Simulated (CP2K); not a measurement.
# CH9NSi2 (SMILES C[SiH](N)[SiH3]) at MNDO

Aim: the energy change on altering one bond length of CH9NSi2 at MNDO, from 2 runs. 

Program for the calculation: CP2K 2026.2.

3 further runs of the same task are left out: 1 that didn't finish, 2 set aside as unsound or not needed.

### 1 The structure to begin with

CH9NSi2: 13 atoms, total charge 0, spin state singlet. SMILES: `C[SiH](N)[SiH3]`. The shape comes from a force field and isn't a relaxed structure. This is one conformer, not always the lowest.

Bond lengths: C1–Si2 1.782 Å, Si2–N3 1.685 Å, Si2–Si4 2.326 Å, C1–H5 1.121 Å, C1–H6 1.147 Å, C1–H7 1.108 Å, Si2–H8 1.462 Å, N3–H9 1.059 Å, N3–H10 1.061 Å, Si4–H11 1.445 Å, Si4–H12 1.539 Å, Si4–H13 1.391 Å. Some angles: C1–Si2–N3 109.5°, C1–Si2–Si4 109.7°, N3–Si2–Si4 112.4°, C1–Si2–H8 111.2°, N3–Si2–H8 102.7°, Si4–Si2–H8 111.1°, Si2–C1–H5 114.4°, Si2–C1–H6 113.7°, Si2–C1–H7 114.4°, Si2–N3–H9 111.7°.

### 2 Energy and gradient at MNDO

Contents of qs.inp:

```
&GLOBAL
  PROJECT qs
  RUN_TYPE ENERGY_FORCE
  PRINT_LEVEL MEDIUM
&END GLOBAL

&FORCE_EVAL
  METHOD Quickstep
  &DFT
    CHARGE 0
    MULTIPLICITY 1
    &QS
      METHOD MNDO
      EPS_DEFAULT 1.0E-10
      &SE
        &COULOMB
          CUTOFF [angstrom] 50
          RC_RANGE [angstrom] 0
        &END COULOMB
        &EXCHANGE
          CUTOFF [angstrom] 50
          RC_RANGE [angstrom] 0
        &END EXCHANGE
      &END SE
    &END QS
    &POISSON
      PERIODIC NONE
      POISSON_SOLVER ANALYTIC
    &END POISSON
    &SCF
      SCF_GUESS ATOMIC
      EPS_SCF 1.0E-06
      MAX_SCF 40
      &OT ON
        MINIMIZER DIIS
        PRECONDITIONER FULL_SINGLE_INVERSE
      &END OT
      &OUTER_SCF
        EPS_SCF 1.0E-06
        MAX_SCF 8
      &END OUTER_SCF
    &END SCF
    &PRINT
      &MOMENTS
        PERIODIC F
        REFERENCE COM
        MAX_MOMENT 1
      &END MOMENTS
      &MO_CUBES
        NLUMO 5
        NHOMO -1
        WRITE_CUBE F
      &END MO_CUBES
      &HIRSHFELD OFF
      &END HIRSHFELD
    &END PRINT
  &END DFT
  &SUBSYS
    &CELL
      ABC [angstrom] 16.4 16.9 16
      PERIODIC NONE
    &END CELL
    &COORD
      C     -1.178200     1.172000    -0.298600
      Si     0.048500     0.138500     0.478400
      N      1.512600     0.968400     0.560900
      Si     0.230700    -1.870600    -0.679900
      H     -2.206800     0.726500    -0.328300
      H     -1.328800     2.181600     0.224600
      H     -0.943500     1.452800    -1.344800
      H     -0.270800    -0.093100     1.886300
      H      1.437700     1.835300     1.164400
      H      2.226200     0.404200     1.107400
      H      0.498500    -1.653100    -2.083000
      H     -1.142400    -2.561100    -0.597500
      H      1.136800    -2.736200    -0.075100
    &END COORD
    &TOPOLOGY
      &CENTER_COORDINATES
      &END CENTER_COORDINATES
    &END TOPOLOGY
  &END SUBSYS
  &PRINT
    &FORCES ON
    &END FORCES
  &END PRINT
&END FORCE_EVAL
```

Started as:

```
$ OMP_NUM_THREADS=1 cp2k.psmp -i qs.inp > qs.out 2>&1
```

Standard output:

```text
CP2K| version string:                                       CP2K version 2026.2
[...]
 GLOBAL| Method name                                                        CP2K
[...]
 GLOBAL| Run type                                                   ENERGY_FORCE
[...]
                             - Atoms:                                         13
[...]
                             - Spherical basis functions:                     25
[...]
 Number of electrons:                                                         26
[...]
     1 OT DIIS     0.80E-01    0.0     0.28865182       -18.4784199567 -1.85E+01
[...]
    20 OT DIIS     0.80E-01    0.0     0.00000065       -23.4397656916 -8.43E-11
  *** SCF run converged in    20 steps ***
  Core-core repulsion energy [eV]:                           1550.03928733722660
  Core Hamiltonian energy [eV]:                              -941.80876085220746
  Two-electron integral energy [eV]:                        -2492.11797645592196
  Electronic energy [eV]:                                   -2187.86774908016832
  Total energy [eV]:                                         -637.82846174294184
  Atomic reference energy [eV]:                               637.94744677002325
  Heat of formation [kcal/mol]:                                 2.74386012568628
[...]
 SE_DIPOLE| Moment [Debye]         -0.10245501       0.30540792      -0.71887772
 SE_DIPOLE| Derivative [a.u.]       0.00000000       0.00000000       0.00000000
 *** WARNING in qs_scf_post_se.F:140 :: Printing of MO cube files not ***
 *** implemented for Semi-Empirical method.                           ***
 ENERGY| Total FORCE_EVAL ( QS ) energy [hartree]            -23.439765691689146
 FORCES| Atomic forces [hartree/bohr]
 FORCES|   Atom     x               y               z               |f|
 FORCES|      1 -2.30755008E-02  3.23760286E-02  4.93290786E-03   4.00626952E-02
 FORCES|      2 -3.15276545E-02 -4.89123433E-02  8.46575915E-03   5.88054369E-02
 FORCES|      3  6.21479744E-02  2.82730142E-02  6.23561177E-02   9.24663153E-02
 FORCES|      4 -3.81465739E-02 -8.07708411E-05 -2.92383059E-03   3.82585469E-02
 FORCES|      5  1.11340721E-02 -2.43549596E-05  1.93446217E-03   1.13008981E-02
 FORCES|      6  5.35467880E-03 -2.27721362E-02 -7.70196594E-03   2.46285008E-02
 FORCES|      7  2.40675470E-03 -3.53028572E-03  6.13015601E-04   4.31638432E-03
 FORCES|      8 -1.46340112E-03  1.03572869E-03 -2.27889495E-02   2.28593635E-02
 FORCES|      9  3.16261904E-03 -3.13265644E-02 -3.19236918E-02   4.48383530E-02
 FORCES|     10 -2.72123589E-02  2.31572248E-02 -2.96653756E-02   4.64414044E-02
 FORCES|     11 -2.34012871E-03 -5.10282384E-03  2.53110482E-02   2.59261292E-02
 FORCES|     12  4.26589536E-02  2.13751284E-02 -2.90624756E-03   4.78030199E-02
 FORCES|     13 -3.09943476E-03  5.53215464E-03 -5.70324969E-03   8.52867445E-03
[...]
```

Wall time 0.79 s (1 thread of Arm Neoverse V1, shared host).

### 3 The distorted shape, same level

Contents of gas.inp:

```
&GLOBAL
 PROJECT_NAME gas
 RUN_TYPE ENERGY_FORCE
 PRINT_LEVEL MEDIUM
&END GLOBAL

&FORCE_EVAL
 METHOD QS
 &DFT
  CHARGE 0
  MULTIPLICITY 1
  ! Quickstep
  &QS
   METHOD MNDO
   EPS_DEFAULT 1.0E-10
   &SE
    &COULOMB
     CUTOFF [angstrom] 50
     RC_RANGE [angstrom] 0
    &END COULOMB
    &EXCHANGE
     CUTOFF [angstrom] 50
     RC_RANGE [angstrom] 0
    &END EXCHANGE
   &END SE
  &END QS
  ! cluster boundary conditions
  &POISSON
   PERIODIC NONE
   POISSON_SOLVER ANALYTIC
  &END POISSON
  ! SCF settings
  &SCF
   SCF_GUESS ATOMIC
   EPS_SCF 1.0E-06
   MAX_SCF 40
   &OT ON
    MINIMIZER DIIS
    PRECONDITIONER FULL_SINGLE_INVERSE
   &END OT
   &OUTER_SCF
    EPS_SCF 1.0E-06
    MAX_SCF 8
   &END OUTER_SCF
  &END SCF
  ! extra output
  &PRINT
   &MOMENTS
    PERIODIC F
    REFERENCE COM
    MAX_MOMENT 1
   &END MOMENTS
   &MO_CUBES
    NLUMO 5
    NHOMO -1
    WRITE_CUBE F
   &END MO_CUBES
   &HIRSHFELD OFF
   &END HIRSHFELD
  &END PRINT
 &END DFT
 &SUBSYS
  &CELL
   ABC [angstrom] 17.1 16.9 16
   PERIODIC NONE
  &END CELL
  &COORD
   C     -1.891827     1.736221    -0.845121
   Si    -0.665127     0.702721    -0.068121
   N      0.798973     1.532621     0.014379
   Si    -0.482927    -1.306379    -1.226421
   H     -2.920427     1.290721    -0.874821
   H     -2.042427     2.745821    -0.321921
   H     -1.657127     2.017021    -1.891321
   H     -0.984427     0.471121     1.339779
   H      0.724073     2.399521     0.617879
   H      2.226200     0.404200     1.107400
   H     -0.215127    -1.088879    -2.629521
   H     -1.856027    -1.996879    -1.144021
   H      0.423173    -2.171979    -0.621621
  &END COORD
  &TOPOLOGY
   &CENTER_COORDINATES
   &END CENTER_COORDINATES
  &END TOPOLOGY
 &END SUBSYS
 &PRINT
  &FORCES ON
  &END FORCES
 &END PRINT
&END FORCE_EVAL
```

Started as:

```
$ OMP_NUM_THREADS=1 cp2k.psmp gas.inp > gas.out
```

Standard output, shortened:

```text
CP2K| version string:                                       CP2K version 2026.2
[...]
 GLOBAL| Method name                                                        CP2K
[...]
 GLOBAL| Run type                                                   ENERGY_FORCE
[...]
                             - Atoms:                                         13
[...]
                             - Spherical basis functions:                     25
[...]
 Number of electrons:                                                         26
[...]
     1 OT DIIS     0.80E-01    0.0     0.27696856       -18.5812460947 -1.86E+01
[...]
    22 OT DIIS     0.80E-01    0.0     0.00000092       -23.2124149493 -1.17E-10
  *** SCF run converged in    22 steps ***
  Core-core repulsion energy [eV]:                           1512.53556669292698
  Core Hamiltonian energy [eV]:                              -930.65550490052533
  Two-electron integral energy [eV]:                        -2427.04399043131980
  Electronic energy [eV]:                                   -2144.17750011618500
  Total energy [eV]:                                         -631.64193342325848
  Atomic reference energy [eV]:                               637.94744677002325
  Heat of formation [kcal/mol]:                               145.40860365844361
[...]
 SE_DIPOLE| Moment [Debye]         -0.04069000       0.27273031      -0.71040825
 SE_DIPOLE| Derivative [a.u.]       0.00000000       0.00000000       0.00000000
 *** WARNING in qs_scf_post_se.F:140 :: Printing of MO cube files not ***
 *** implemented for Semi-Empirical method.                           ***
 ENERGY| Total FORCE_EVAL ( QS ) energy [hartree]            -23.212414949440486
[...]
```

It took 0.79 s on 1 thread of Arm Neoverse V1, shared host.

### 4 What came out

At MNDO:

| quantity | value |
| --- | --- |
| first shape: total energy | -23.43977 Eh |
| first shape: dipole moment | 0.79 D |
| first shape: heat of formation at this unrelaxed shape | 2.7 kcal/mol |
| first shape: largest force on an atom | 4.755 eV/Å |
| distorted shape: total energy | -23.21241 Eh |
| distorted shape: dipole moment | 0.76 D |
| distorted shape: heat of formation at this unrelaxed shape | 145.4 kcal/mol |
| distorted shape: largest force on an atom | 4.739 eV/Å |
| energy change with the N3–H10 bond stretched from 1.061 to 2.122 Å | 6.187 eV |

What this shows: One bond (distorted shape) is far stretched, which a spin-restricted single reference describes badly. With the N3–H10 bond stretched from 1.061 to 2.122 Å the energy rises by 6.19 eV (143 kcal/mol). The first shape isn't relaxed at this level, so the change isn't measured from a minimum. A restricted reference can't describe the breaking bond well at this length. The largest force (first shape) is 4.75 eV/Å: the shape isn't a stationary point for this species at this level.
